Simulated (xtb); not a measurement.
# A workflow on C3H7NSi (SMILES C/C=C1\N[SiH2]1)

Wanted: a structure relaxation (GFN2-xTB), then the harmonic vibrations of C3H7NSi. 

Program for the calculation: xtb 6.7.1.

5 further runs of the same task are left out: 1 that didn't finish, 4 set aside as unsound or not needed.

## (1) Starting point

C3H7NSi has 12 atoms, charge 0, and is taken as a singlet. SMILES: `C/C=C1\N[SiH2]1`. Geometry: a rough force-field guess. The run starts from this shape.

Bond lengths: C1–C2 1.428 Å, C2–C3 1.314 Å, C3–N4 1.330 Å, C3–Si5 1.756 Å, N4–Si5 1.682 Å, C1–H6 1.124 Å, C1–H7 1.128 Å, C1–H8 1.064 Å, C2–H9 1.117 Å, N4–H10 0.984 Å, Si5–H11 1.457 Å, Si5–H12 1.496 Å. Some angles: C1–C2–C3 123.4°, C2–C3–N4 145.9°, C2–C3–Si5 149.4°, N4–C3–Si5 64.3°, C3–N4–Si5 70.2°, C3–Si5–N4 45.4°, C1–C2–H9 114.3°, C3–C2–H9 122.3°, C2–C1–H6 113.7°, C2–C1–H7 113.4°.

## (2) A geometry optimisation at GFN2-xTB (ALPB methanol) (run 1)

File struc.xyz:

```xyz
12
C3H7NSi
C     -1.42700     0.70950     1.14580
C     -0.27980    -0.12560     0.98280
C      0.30290    -0.33690    -0.17530
N      0.36690     0.01570    -1.45590
Si     1.59220    -1.08230    -1.10570
H     -1.25840     1.58020     1.83580
H     -1.76040     1.20400     0.18880
H     -2.27610     0.19020     1.52170
H      0.08880    -0.58990     1.92930
H      0.60110     0.96600    -1.55930
H      1.30530    -2.29700    -1.85660
H      2.82160    -0.28910    -1.41740
```

Run with:

```sh
xtb struc.xyz -o vtight --chrg 0 --alpb methanol --json > struc.out 2> xtb.err
```

Standard output:

```text
* xtb version 6.7.1
[...]
      * Solvation model:               ALPB
        Solvent                        methanol
[...]
        Solvent mass                       3.2040E+01 g/mol
[...]
          :  # basis functions                  33          :
[...]
          :  # electrons                        28          :
[...]
          :  Hamiltonian                  GFN2-xTB          :
[...]
          :  net charge                          0          :
          :  unpaired electrons                  0          :
[...]
   *** convergence criteria satisfied after 12 iterations ***
[...]
   *** GEOMETRY OPTIMIZATION CONVERGED AFTER 29 ITERATIONS ***
[...]
   *** convergence criteria satisfied after 3 iterations ***
[...]
         ::                     SUMMARY                     ::
         :::::::::::::::::::::::::::::::::::::::::::::::::::::
         :: total energy             -14.582217002187 Eh    ::
         :: total w/o Gsasa/hb       -14.577717563015 Eh    ::
         :: gradient norm              0.000032575511 Eh/a0 ::
         :: HOMO-LUMO gap              3.542637366192 eV    ::
         ::.................................................::
         :: SCC energy               -14.805760170858 Eh    ::
         :: -> isotropic ES            0.025377788007 Eh    ::
         :: -> anisotropic ES          0.005731655842 Eh    ::
         :: -> anisotropic XC          0.008601418656 Eh    ::
         :: -> dispersion             -0.006930453994 Eh    ::
         :: -> Gsolv                  -0.005639174395 Eh    ::
         ::    -> Gelec               -0.001139735223 Eh    ::
         ::    -> Gsasa               -0.007494322069 Eh    ::
         ::    -> Ghb                 -0.000950036919 Eh    ::
         ::    -> Gshift               0.003944919816 Eh    ::
[...]
        14        2.0000           -0.3415747              -9.2947 (HOMO)
        15                         -0.2113852              -5.7521 (LUMO)
[...]
     #   Z          covCN         q      C6AA      α(0)
     1   6 C        3.754    -0.096    22.387     6.747
     2   6 C        2.884    -0.084    30.100     8.994
     3   6 C        2.775    -0.047    29.136     8.841
     4   7 N        2.589    -0.334    28.613     7.944
     5  14 Si       3.543     0.452   100.420    19.313
     6   1 H        0.924     0.033     2.551     2.498
     7   1 H        0.925     0.031     2.570     2.507
     8   1 H        0.924     0.033     2.539     2.492
     9   1 H        0.925     0.009     2.908     2.667
    10   1 H        0.860     0.144     1.439     1.879
    11   1 H        0.921    -0.070     4.619     3.361
    12   1 H        0.920    -0.072     4.678     3.382
[...]
          | TOTAL ENERGY              -14.582217002187 Eh   |
          | GRADIENT NORM               0.000032575511 Eh/α |
          | HOMO-LUMO GAP               3.542637366192 eV   |
           -------------------------------------------------
[...]
```

Standard error:

```text
normal termination of xtb
```

It took 0.14 s on 1 thread of Intel Xeon 6975P-C (Granite Rapids), shared host.

The path in brief:

```tsv
step	energy from the first frame kept (eV)
0	0.0000
2	-0.8509
4	-0.9226
6	-0.9639
8	-0.9785
10	-0.9830
12	-0.9851
14	-0.9860
16	-0.9862
18	-0.9863
20	-0.9863
22	-0.9863
24	-0.9863
26	-0.9864
28	-0.9864
```

After the run. Bond lengths: C1–C2 1.503 Å, C2–C3 1.319 Å, C3–N4 1.412 Å, C3–Si5 1.844 Å, N4–Si5 1.740 Å, C1–H6 1.091 Å, C1–H7 1.087 Å, C1–H8 1.091 Å, C2–H9 1.082 Å, N4–H10 1.007 Å, Si5–H11 1.452 Å, Si5–H12 1.456 Å. Some angles: C1–C2–C3 124.7°, C2–C3–N4 136.3°, C2–C3–Si5 160.2°, N4–C3–Si5 63.0°, C3–N4–Si5 70.7°, C3–Si5–N4 46.3°, C1–C2–H9 116.1°, C3–C2–H9 119.2°, C2–C1–H6 110.5°, C2–C1–H7 110.7°.

## (3) Vibrational wavenumbers at GFN2-xTB (ALPB methanol) (run 2)

File .CHRG:

```
0
```

File .UHF:

```
0
```

File struc.xyz:

```xyz
12
start
C     -1.39226900     0.83615200     1.16562400
C     -0.30556700    -0.19033900     1.01322400
C      0.35061000    -0.42779700    -0.10592900
N      0.33493500     0.07547200    -1.42481800
Si     1.64412300    -1.05929900    -1.25886700
H     -1.11750800     1.57291500     1.92222200
H     -1.57033800     1.34984700     0.22392400
H     -2.32194200     0.36266900     1.48327600
H     -0.07641200    -0.77519700     1.89400800
H      0.08577600     1.01566400    -1.68747500
H      1.43369500    -2.22946600    -2.09157100
H      3.01199900    -0.58582100    -1.09961700
```

Run with:

```sh
xtb struc.xyz --gfn 2 --json --hess --alpb methanol --parallel 1 > struc.out 2> xtb.err
```

Standard output, shortened:

```text
* xtb version 6.7.1
[...]
      * Solvation model:               ALPB
        Solvent                        methanol
[...]
        Solvent mass                       3.2040E+01 g/mol
[...]
          :  # basis functions                  33          :
[...]
          :  # electrons                        28          :
[...]
          :  Hamiltonian                  GFN2-xTB          :
[...]
          :  net charge                          0          :
          :  unpaired electrons                  0          :
[...]
   *** convergence criteria satisfied after 13 iterations ***
[...]
         ::                     SUMMARY                     ::
         :::::::::::::::::::::::::::::::::::::::::::::::::::::
         :: total energy             -14.582217002165 Eh    ::
         :: total w/o Gsasa/hb       -14.577717591256 Eh    ::
         :: gradient norm              0.000031573859 Eh/a0 ::
         :: HOMO-LUMO gap              3.542604414689 eV    ::
         ::.................................................::
         :: SCC energy               -14.805760495259 Eh    ::
         :: -> isotropic ES            0.025375722269 Eh    ::
         :: -> anisotropic ES          0.005731599318 Eh    ::
         :: -> anisotropic XC          0.008601429491 Eh    ::
         :: -> dispersion             -0.006930437229 Eh    ::
         :: -> Gsolv                  -0.005639112541 Eh    ::
         ::    -> Gelec               -0.001139701633 Eh    ::
         ::    -> Gsasa               -0.007494320831 Eh    ::
         ::    -> Ghb                 -0.000950009894 Eh    ::
         ::    -> Gshift               0.003944919816 Eh    ::
[...]
        14        2.0000           -0.3415748              -9.2947 (HOMO)
        15                         -0.2113851              -5.7521 (LUMO)
[...]
molecular dipole:
                 x           y           z       tot (Debye)
 q only:        0.578      -0.198      -0.316
   full:        0.614       0.032      -0.353       1.802
molecular quadrupole (traceless):
[...]
          | TOTAL ENERGY              -14.582217001397 Eh   |
          | TOTAL ENTHALPY            -14.485629979267 Eh   |
          | TOTAL FREE ENERGY         -14.523872848355 Eh   |
          | GRADIENT NORM               0.000032255478 Eh/α |
[...]
```

Standard error:

```text
normal termination of xtb
```

It also wrote vibspectrum:

```text
$vibrational spectrum
#  mode     symmetry     wave number   IR intensity    selection rules
#                         cm**(-1)      (km*mol⁻¹)        IR
     1                      -0.00         0.00000          -
     2                      -0.00         0.00000          -
     3                       0.00         0.00000          -
     4                       0.00         0.00000          -
     5                       0.00         0.00000          -
     6                       0.00         0.00000          -
     7        a             95.93         0.57755         YES
     8        a            149.06        10.18786         YES
     9        a            176.30         1.90342         YES
    10        a            315.51        40.61441         YES
    11        a            387.26        78.73987         YES
    12        a            432.72        78.97628         YES
    13        a            443.46        16.33662         YES
    14        a            508.01       104.85954         YES
    15        a            567.29       113.72185         YES
    16        a            697.03        88.74015         YES
    17        a            761.55       177.11277         YES
    18        a            776.85        10.34406         YES
    19        a            798.79       233.53967         YES
    20        a            968.07        43.49390         YES
    21        a           1024.11         1.14237         YES
    22        a           1047.51        42.15557         YES
    23        a           1095.41        24.57974         YES
    24        a           1117.29        22.02912         YES
    25        a           1300.34        43.12360         YES
    26        a           1389.82         2.04806         YES
    27        a           1478.34         1.49434         YES
    28        a           1487.49         0.28032         YES
    29        a           1788.59        69.48288         YES
    30        a           2293.68       529.77322         YES
    31        a           2348.09       298.22404         YES
    32        a           2968.38        62.13681         YES
    33        a           2989.23       103.70795         YES
    34        a           3031.54         7.15713         YES
    35        a           3040.93       144.58038         YES
    36        a           3412.92        13.28203         YES
$end
```

Wall time 0.27 s (1 thread of Intel Xeon 6975P-C (Granite Rapids), shared host).

## (4) Summary of results

| quantity | value |
| --- | --- |
| run 1, GFN2-xTB: total energy at the end | -14.58222 Eh |
| run 1, GFN2-xTB: dipole moment | 1.80 D |
| run 1, GFN2-xTB: HOMO energy | -9.29 eV |
| run 1, GFN2-xTB: LUMO energy | -5.75 eV |
| run 1, GFN2-xTB: HOMO–LUMO gap | 3.54 eV |
| run 1, GFN2-xTB: dispersion energy | -18.20 kJ/mol |
| run 1, GFN2-xTB: solvent term in the energy | -14.8 kJ/mol |
| run 1, GFN2-xTB: mean polarisability (D4 model) | 70.6 bohr³ |
| run 2, GFN2-xTB: lowest harmonic wavenumber | 96 cm⁻¹ |
| run 2, GFN2-xTB: highest harmonic wavenumber | 3413 cm⁻¹ |
| run 2, GFN2-xTB: zero-point energy | 232.6 kJ/mol |

In words: The optimisation (run 1, GFN2-xTB) took 29 steps and changed the energy by -0.986 eV. Mulliken charges (run 1, GFN2-xTB) run from -0.33 on N4 to +0.45 on Si5. All 30 modes (run 2, GFN2-xTB) are real, so the shape is a minimum at this level.
